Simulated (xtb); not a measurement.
# One shape, several levels: doublet C2H8OSSi+

We compute a comparison of 3 runs (GFN2-xTB, GFN0-xTB, GFN1-xTB) of doublet C2H8OSSi+. 

The results are computed with xtb 6.7.1.

15 further runs of the same task are left out: 15 set aside as unsound or not needed.

## Step 1: The structure to begin with

C2H8OSSi+: 13 atoms, total charge +1, spin state doublet. As SMILES of the parent species, `CSC[SiH2]O`. The coordinates come from a PBE0-D4/def2-TZVP relaxation. This is one conformer, not always the lowest. That shape belongs to the parent species and isn't relaxed for this state.

Bond lengths: C1–S2 1.798 Å, S2–C3 1.813 Å, C3–Si4 1.881 Å, Si4–O5 1.644 Å, C1–H6 1.090 Å, C1–H7 1.090 Å, C1–H8 1.091 Å, C3–H9 1.094 Å, C3–H10 1.094 Å, Si4–H11 1.490 Å, Si4–H12 1.484 Å, O5–H13 0.964 Å. Some angles: C1–S2–C3 100.9°, S2–C3–Si4 110.5°, C3–Si4–O5 108.3°, S2–C1–H6 106.6°, S2–C1–H7 112.2°, S2–C1–H8 110.6°, S2–C3–H9 105.1°, S2–C3–H10 110.1°, Si4–C3–H9 109.0°, Si4–C3–H10 114.4°.

## Step 2: Energy and gradient at GFN2-xTB (run 1)

File coord:

```
$coord angs
    -1.6364000     0.8113000     0.8143000  C
     0.0872000     1.3208000     0.8677000  S
     0.9216000    -0.2834000     0.7392000  C
     0.8175000    -0.9419000    -1.0195000  Si
     1.1909000     0.2823000    -2.0515000  O
    -2.2319000     1.7218000     0.8859000  H
    -1.8856000     0.2992000    -0.1153000  H
    -1.8736000     0.1680000     1.6635000  H
     1.9687000    -0.0809000     0.9831000  H
     0.5391000    -0.9679000     1.5015000  H
    -0.5541000    -1.4696000    -1.2665000  H
     1.7954000    -2.0342000    -1.2508000  H
     0.8817000     1.1398000    -1.7369000  H
$end
```

Command:

```sh
$ xtb coord -c 1 --uhf 1 --grad --gfn 2 --parallel 1 > out.txt
```

Log:

```text
* xtb version 6.7.1
[...]
          :  # basis functions                  40          :
[...]
          :  # electrons                        31          :
[...]
          :  Hamiltonian                  GFN2-xTB          :
[...]
          :  net charge                          1          :
          :  unpaired electrons                  1          :
[...]
   *** convergence criteria satisfied after 14 iterations ***
[...]
         ::                     SUMMARY                     ::
         :::::::::::::::::::::::::::::::::::::::::::::::::::::
         :: total energy             -16.967034156386 Eh    ::
         :: gradient norm              0.088845550747 Eh/a0 ::
         :: HOMO-LUMO gap              4.703898008103 eV    ::
         ::.................................................::
         :: SCC energy               -17.122449204526 Eh    ::
         :: -> isotropic ES            0.121206065231 Eh    ::
         :: -> anisotropic ES         -0.001973360178 Eh    ::
         :: -> anisotropic XC          0.004242742387 Eh    ::
         :: -> dispersion             -0.007580924710 Eh    ::
         :: repulsion energy           0.155415048141 Eh    ::
         :: add. restraining           0.000000000000 Eh    ::
         :: total charge               1.000000000000 e     ::
         :::::::::::::::::::::::::::::::::::::::::::::::::::::
[...]
        16        1.0003           -0.5752441             -15.6532 (HOMO)
        17                         -0.4023790             -10.9493 (LUMO)
[...]
     #   Z          covCN         q      C6AA      α(0)
     1   6 C        3.744    -0.130    23.074     6.852
     2  16 S        2.058     0.265   130.710    19.242
     3   6 C        3.695    -0.155    23.697     6.964
     4  14 Si       3.596     0.553    96.846    18.905
     5   8 O        1.574    -0.418    21.249     6.220
     6   1 H        0.925     0.120     1.616     1.988
     7   1 H        0.925     0.123     1.587     1.970
     8   1 H        0.924     0.120     1.613     1.986
     9   1 H        0.924     0.103     1.756     2.072
    10   1 H        0.924     0.103     1.761     2.075
    11   1 H        0.910    -0.016     3.353     2.864
    12   1 H        0.912    -0.003     3.112     2.759
    13   1 H        0.816     0.335     0.623     1.239
[...]
     #   Z sym  total        # sym  WBO       # sym  WBO       # sym  WBO
 ---------------------------------------------------------------------------
     1   6 C    3.948 --     2 S    1.054     6 H    0.967     8 H    0.951
                             7 H    0.937
     2  16 S    2.534 --     3 C    1.222     1 C    1.054
     3   6 C    3.917 --     2 S    1.222     9 H    0.968    10 H    0.965
                             4 Si   0.639
     4  14 Si   3.762 --     5 O    1.283    12 H    0.876    11 H    0.845
                             3 C    0.639
     5   8 O    2.265 --     4 Si   1.283    13 H    0.861
     6   1 H    0.986 --     1 C    0.967
     7   1 H    0.984 --     1 C    0.937
     8   1 H    0.985 --     1 C    0.951
     9   1 H    0.989 --     3 C    0.968
    10   1 H    0.989 --     3 C    0.965
[...]
molecular dipole:
                 x           y           z       tot (Debye)
 q only:       -0.226       0.407       0.551
   full:       -0.304       0.541       1.073       3.150
molecular quadrupole (traceless):
[...]
          | TOTAL ENERGY              -16.967034156386 Eh   |
          | GRADIENT NORM               0.088845550747 Eh/α |
          | HOMO-LUMO GAP               4.703898008103 eV   |
           -------------------------------------------------
[...]
```

Standard error:

```text
normal termination of xtb
```

Run time: 0.054 s. Hardware: 1 thread of Intel Xeon Platinum 8259CL at 2.50GHz (Skylake/Cascade Lake), shared host.

## Step 3: Energy and gradient at GFN0-xTB (run 2)

coord is that of step 2.

Command:

```sh
$ xtb coord --json --gfn 0 --grad -c 1 -u 1 > xtb.out 2> xtb.err
```

Log (excerpt; [...] marks lines left out):

```text
* xtb version 6.7.1
[...]
          :  # basis functions                  48          :
[...]
          :  # electrons                        31          :
[...]
 Zeroth order Hamiltonian       ...        0 min,  0.001 sec ( 10.736%)
[...]
         ::                     SUMMARY                     ::
         :::::::::::::::::::::::::::::::::::::::::::::::::::::
         :: total energy             -15.287065448671 Eh    ::
         :: gradient norm              0.050157777026 Eh/a0 ::
         :: HOMO-LUMO gap              4.229359652570 eV    ::
         ::.................................................::
         :: H0 energy                -16.721200346099 Eh    ::
         :: repulsion energy           0.169927061846 Eh    ::
         :: electrostat energy         1.267519766340 Eh    ::
         :: -> Gsolv                   0.000000000000 Eh    ::
         ::    -> Gsasa                0.000000000000 Eh    ::
         ::    -> Gshift               0.000000000000 Eh    ::
         :: dispersion energy         -0.003311930759 Eh    ::
         :: short-range corr.         -0.000000000000 Eh    ::
         :: add. restraining           0.000000000000 Eh    ::
         :: total charge               1.000000000000 e     ::
         :::::::::::::::::::::::::::::::::::::::::::::::::::::
[...]
        16        1.0000           -0.3871013             -10.5336 (HOMO)
        17                         -0.2316752              -6.3042 (LUMO)
[...]
          | TOTAL ENERGY              -15.287065448671 Eh   |
          | GRADIENT NORM               0.050157777026 Eh/α |
          | HOMO-LUMO GAP               4.229359652570 eV   |
           -------------------------------------------------
[...]
```

Standard error:

```text
normal termination of xtb
```

Wall time 0.042 s (1 thread of Intel Xeon Platinum 8259CL at 2.50GHz (Skylake/Cascade Lake), shared host).

## Step 4: Energy and gradient at GFN1-xTB (run 3)

File struc.xyz:

```xyz
13

C     -1.63640000     0.81130000     0.81430000
S      0.08720000     1.32080000     0.86770000
C      0.92160000    -0.28340000     0.73920000
Si     0.81750000    -0.94190000    -1.01950000
O      1.19090000     0.28230000    -2.05150000
H     -2.23190000     1.72180000     0.88590000
H     -1.88560000     0.29920000    -0.11530000
H     -1.87360000     0.16800000     1.66350000
H      1.96870000    -0.08090000     0.98310000
H      0.53910000    -0.96790000     1.50150000
H     -0.55410000    -1.46960000    -1.26650000
H      1.79540000    -2.03420000    -1.25080000
H      0.88170000     1.13980000    -1.73690000
```

Command:

```sh
$ xtb struc.xyz --json --grad --chrg 1 --uhf 1 --gfn 1 -P 1 > run.log 2> xtb.err
```

Log:

```text
* xtb version 6.7.1
[...]
          :  # basis functions                  48          :
[...]
          :  # electrons                        31          :
[...]
          :  Hamiltonian                  GFN1-xTB          :
[...]
          :  net charge                          1          :
          :  unpaired electrons                  1          :
[...]
   *** convergence criteria satisfied after 13 iterations ***
[...]
         ::                     SUMMARY                     ::
         :::::::::::::::::::::::::::::::::::::::::::::::::::::
         :: total energy             -18.361232258595 Eh    ::
         :: gradient norm              0.091179209749 Eh/a0 ::
         :: HOMO-LUMO gap              5.074492515692 eV    ::
         ::.................................................::
         :: SCC energy               -18.513912077201 Eh    ::
         :: -> electrostatic           0.126912971649 Eh    ::
         :: repulsion energy           0.157860766151 Eh    ::
         :: dispersion energy         -0.005180947545 Eh    ::
         :: halogen bond corr.         0.000000000000 Eh    ::
         :: add. restraining           0.000000000000 Eh    ::
         :: total charge               1.000000000000 e     ::
         :::::::::::::::::::::::::::::::::::::::::::::::::::::
[...]
        16        1.0033           -0.6165382             -16.7769 (HOMO)
        17                         -0.4300540             -11.7024 (LUMO)
[...]
     #   Z sym  total        # sym  WBO       # sym  WBO       # sym  WBO
 ---------------------------------------------------------------------------
     1   6 C    3.942 --     2 S    1.002     6 H    0.971     8 H    0.962
                             7 H    0.947
     2  16 S    2.482 --     3 C    1.181     1 C    1.002     4 Si   0.157
     3   6 C    3.873 --     2 S    1.181    10 H    0.929     9 H    0.920
                             4 Si   0.738
     4  14 Si   4.266 --     5 O    1.452    12 H    0.908    11 H    0.861
                             3 C    0.738     2 S    0.157
     5   8 O    2.299 --     4 Si   1.452    13 H    0.798
     6   1 H    0.993 --     1 C    0.971
     7   1 H    0.999 --     1 C    0.947
     8   1 H    0.994 --     1 C    0.962
     9   1 H    0.992 --     3 C    0.920
    10   1 H    0.991 --     3 C    0.929
[...]
          | TOTAL ENERGY              -18.361232258595 Eh   |
          | GRADIENT NORM               0.091179209749 Eh/α |
          | HOMO-LUMO GAP               5.074492515692 eV   |
           -------------------------------------------------
[...]
```

Standard error:

```text
normal termination of xtb
```

Wall time 0.054 s (1 thread of Intel Xeon Platinum 8259CL at 2.50GHz (Skylake/Cascade Lake), shared host).

## Step 5: All runs side by side

```
run     level  energy (Eh)  HOMO energy (eV)  LUMO energy (eV)  dispersion energy (kJ/mol)  wall time
  1  GFN2-xTB   -16.967034            -15.65            -10.95                      -19.90    0.054 s
  2  GFN0-xTB   -15.287065            -10.53             -6.30                       -8.70    0.042 s
  3  GFN1-xTB   -18.361232            -16.78            -11.70                      -13.60    0.054 s
```

## Step 6: Summary of results

```
                          quantity          value
               run 3: total energy   -18.36123 Eh
run 3: HOMO energy (partly filled)      -16.78 eV
                run 3: LUMO energy      -11.70 eV
          run 3: dispersion energy  -13.60 kJ/mol
   run 3: largest force on an atom     2.841 eV/Å
```

What this shows: Force-field and semi-empirical energies have zeros of their own, so their totals don't compare. All runs together took 0.15 s, the longest 0.054 s.
